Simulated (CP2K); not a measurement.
**C5H8O2 (methyl methacrylate): GFN1-xTB**

Aim: the vertical singlet–triplet gap of C5H8O2 (methyl methacrylate) at GFN1-xTB, from 2 runs. 

The calculation is run with CP2K 2026.2.

4 further runs of the same task are left out: 2 that didn't finish, 2 set aside as unsound or not needed.

## (1) The molecule

The species is C5H8O2 (15 atoms), meant as a singlet with charge 0. As SMILES, `C=C(C)C(=O)OC`. Geometry: relaxed at PBE0-D4/def2-TZVP. This is one conformer, not always the lowest.

Bond lengths: C1–C2 1.330 Å, C2–C3 1.494 Å, C2–C4 1.491 Å, C4–O5 1.204 Å, C4–O6 1.341 Å, O6–C7 1.422 Å, C1–H8 1.084 Å, C1–H9 1.083 Å, C3–H10 1.093 Å, C3–H11 1.093 Å, C3–H12 1.090 Å, C7–H13 1.091 Å, C7–H14 1.088 Å, C7–H15 1.091 Å. Some angles: C1–C2–C3 124.0°, C1–C2–C4 116.9°, C3–C2–C4 119.0°, C2–C4–O5 125.6°, C2–C4–O6 111.4°, O5–C4–O6 123.0°, C4–O6–C7 115.1°, C2–C1–H8 121.3°, C2–C1–H9 120.3°, C2–C3–H10 111.1°.

## (2) The energy at GFN1-xTB

The input, gas.inp:

```
&GLOBAL
    PROJECT gas
    RUN_TYPE ENERGY
    PRINT_LEVEL MEDIUM
&END
&FORCE_EVAL
    METHOD QUICKSTEP
    &DFT
        &QS
            METHOD XTB
            EPS_DEFAULT 1.0E-10
            &XTB
                GFN_TYPE 1
                CHECK_ATOMIC_CHARGES F
            &END
        &END
        &POISSON
            PERIODIC NONE
            POISSON_SOLVER ANALYTIC
        &END
        &SCF
            SCF_GUESS ATOMIC
            EPS_SCF 1.0E-06
            MAX_SCF 150
            ADDED_MOS 2
            &DIAGONALIZATION
                ALGORITHM STANDARD
            &END
            &MIXING
                METHOD BROYDEN_MIXING
                ALPHA 0.4
                NBUFFER 8
            &END
            &SMEAR ON
                METHOD FERMI_DIRAC
                ELECTRONIC_TEMPERATURE [K] 300
            &END
        &END
        &PRINT
            &MOMENTS
                PERIODIC F
                REFERENCE COM
                MAX_MOMENT 1
            &END
            &MO ON
                ENERGIES T
                OCCUPATION_NUMBERS T
                NDIGITS 6
                &EACH
                    QS_SCF 0
                &END
                ADD_LAST NUMERIC
            &END
            &HIRSHFELD OFF
            &END
        &END
    &END
    &SUBSYS
        &CELL
            ABC 13.9 11.6 12.3
            PERIODIC NONE
        &END
        &COORD
            C     -2.115470     0.766080     0.491160
            C     -0.980280     0.074110     0.472930
            C     -0.703860    -1.102000     1.351370
            C      0.066050     0.518890    -0.491900
            O     -0.031390     1.446280    -1.252800
            O      1.161360    -0.251450    -0.416360
            C      2.212190     0.104920    -1.305790
            H     -2.923090     0.503830     1.164690
            H     -2.251020     1.610120    -0.173900
            H     -0.492270    -1.995320     0.759000
            H      0.174660    -0.928530     1.977370
            H     -1.558440    -1.305430     1.997330
            H      1.876680     0.039980    -2.341850
            H      3.014700    -0.605400    -1.119350
            H      2.550210     1.123900    -1.111900
        &END
        &TOPOLOGY
            &CENTER_COORDINATES
            &END
        &END
    &END
&END
```

Command:

```sh
$ OMP_NUM_THREADS=1 cp2k.psmp gas.inp > gas.out
```

Log:

```text
CP2K| version string:                                       CP2K version 2026.2
[...]
 GLOBAL| Method name                                                        CP2K
[...]
 GLOBAL| Run type                                                         ENERGY
[...]
                             - Atoms:                                         15
[...]
                             - Spherical basis functions:                     44
[...]
 Number of electrons:                                                         40
[...]
     1 NoMix/Diag. 0.40E+00    0.0     1.10889068       -23.9474746236 -2.39E+01
[...]
    62 Broy./Diag. 0.40E+00    0.0     0.00000046       -24.2763461496  8.79E-07
  *** SCF run converged in    62 steps ***
[...]
  Fermi energy:                                                -0.33023621367648
[...]
 TB_DIPOLE| Moment [Debye]          0.59770372      -1.65408078       1.12526462
 TB_DIPOLE| Derivative [a.u.]       0.00000000       0.00000000       0.00000000
[...]
 ENERGY| Total FORCE_EVAL ( QS ) energy [hartree]            -24.276346149638155
[...]
```

It took 0.36 s on 1 thread of Arm Neoverse V2, shared host.

## (3) The triplet at the same level

The input, mol.inp:

```
&GLOBAL
 PROJECT_NAME mol
 RUN_TYPE ENERGY
 PRINT_LEVEL MEDIUM
&END GLOBAL

&FORCE_EVAL
 METHOD QUICKSTEP
 &DFT
  MULTIPLICITY 3
  UKS T
  &QS
   METHOD XTB
   EPS_DEFAULT 1.0E-10
   &XTB
    GFN_TYPE 1
    CHECK_ATOMIC_CHARGES F
   &END XTB
  &END QS
  &POISSON
   PERIODIC NONE
   POISSON_SOLVER ANALYTIC
  &END POISSON
  &SCF
   SCF_GUESS ATOMIC
   EPS_SCF 1.0E-06
   MAX_SCF 40
   &OT
    MINIMIZER CG
    PRECONDITIONER FULL_SINGLE_INVERSE
   &END OT
   &OUTER_SCF
    EPS_SCF 1.0E-06
    MAX_SCF 10
   &END OUTER_SCF
  &END SCF
  &PRINT
   &MOMENTS
    PERIODIC F
    REFERENCE COM
    MAX_MOMENT 1
   &END MOMENTS
   &MO_CUBES
    NLUMO 3
    NHOMO -1
    WRITE_CUBE F
   &END MO_CUBES
   &HIRSHFELD OFF
   &END HIRSHFELD
  &END PRINT
 &END DFT
 # atoms, cell and kinds
 &SUBSYS
  &CELL
   ABC 13.9 11.6 12.3
   PERIODIC NONE
  &END CELL
  &COORD
   C     -2.115470     0.766080     0.491160
   C     -0.980280     0.074110     0.472930
   C     -0.703860    -1.102000     1.351370
   C      0.066050     0.518890    -0.491900
   O     -0.031390     1.446280    -1.252800
   O      1.161360    -0.251450    -0.416360
   C      2.212190     0.104920    -1.305790
   H     -2.923090     0.503830     1.164690
   H     -2.251020     1.610120    -0.173900
   H     -0.492270    -1.995320     0.759000
   H      0.174660    -0.928530     1.977370
   H     -1.558440    -1.305430     1.997330
   H      1.876680     0.039980    -2.341850
   H      3.014700    -0.605400    -1.119350
   H      2.550210     1.123900    -1.111900
  &END COORD
  &TOPOLOGY
   &CENTER_COORDINATES
   &END CENTER_COORDINATES
  &END TOPOLOGY
 &END SUBSYS
&END FORCE_EVAL
```

Command:

```sh
$ OMP_NUM_THREADS=1 cp2k.psmp -i mol.inp -o mol.out
```

Log:

```text
CP2K| version string:                                       CP2K version 2026.2
[...]
 GLOBAL| Method name                                                        CP2K
[...]
 GLOBAL| Run type                                                         ENERGY
[...]
                             - Atoms:                                         15
[...]
                             - Spherical basis functions:                     44
[...]
 Number of electrons:                                                         21
[...]
     1 OT CG       0.80E-01    0.0     0.05062778       -23.8502346768 -2.39E+01
[...]
     6 OT CG       0.41E+00    0.0     0.00000080       -24.1162997665 -3.65E-10
  *** SCF run converged in     6 steps ***
[...]
 TB_DIPOLE| Moment [Debye]          0.39666386      -2.18899002       1.66386350
 TB_DIPOLE| Derivative [a.u.]       0.00000000       0.00000000       0.00000000
[...]
 ENERGY| Total FORCE_EVAL ( QS ) energy [hartree]            -24.116299766510853
[...]
```

Wall time 1 s (1 thread of Arm Neoverse V2, shared host).

## (4) What came out

Level: GFN1-xTB.

| quantity | value |
| --- | --- |
| singlet: total energy | -24.27635 Eh |
| singlet: dipole moment (from atomic charges alone) | 2.09 D |
| singlet: HOMO energy | -12.33 eV |
| singlet: LUMO energy | -8.11 eV |
| singlet: HOMO–LUMO gap | 4.23 eV |
| singlet: dispersion energy | -13.78 kJ/mol |
| triplet: total energy | -24.11630 Eh |
| triplet: dipole moment (from atomic charges alone) | 2.78 D |
| triplet: HOMO energy (highest over α and β) | -7.93 eV |
| triplet: dispersion energy | -13.78 kJ/mol |
| vertical energy of the triplet above the singlet | 4.355 eV |

What this shows: The method runs without spin polarisation, so open shells lack the exchange term that lowers high spin: such gaps come out too high and can have the wrong sign. At this shape the triplet lies 4.36 eV (100 kcal/mol) above the singlet. The dipole (singlet) comes from point charges on the atoms alone, without atomic dipoles, so it is partial. The dipole (triplet) comes from point charges on the atoms alone, without atomic dipoles, so it is partial.
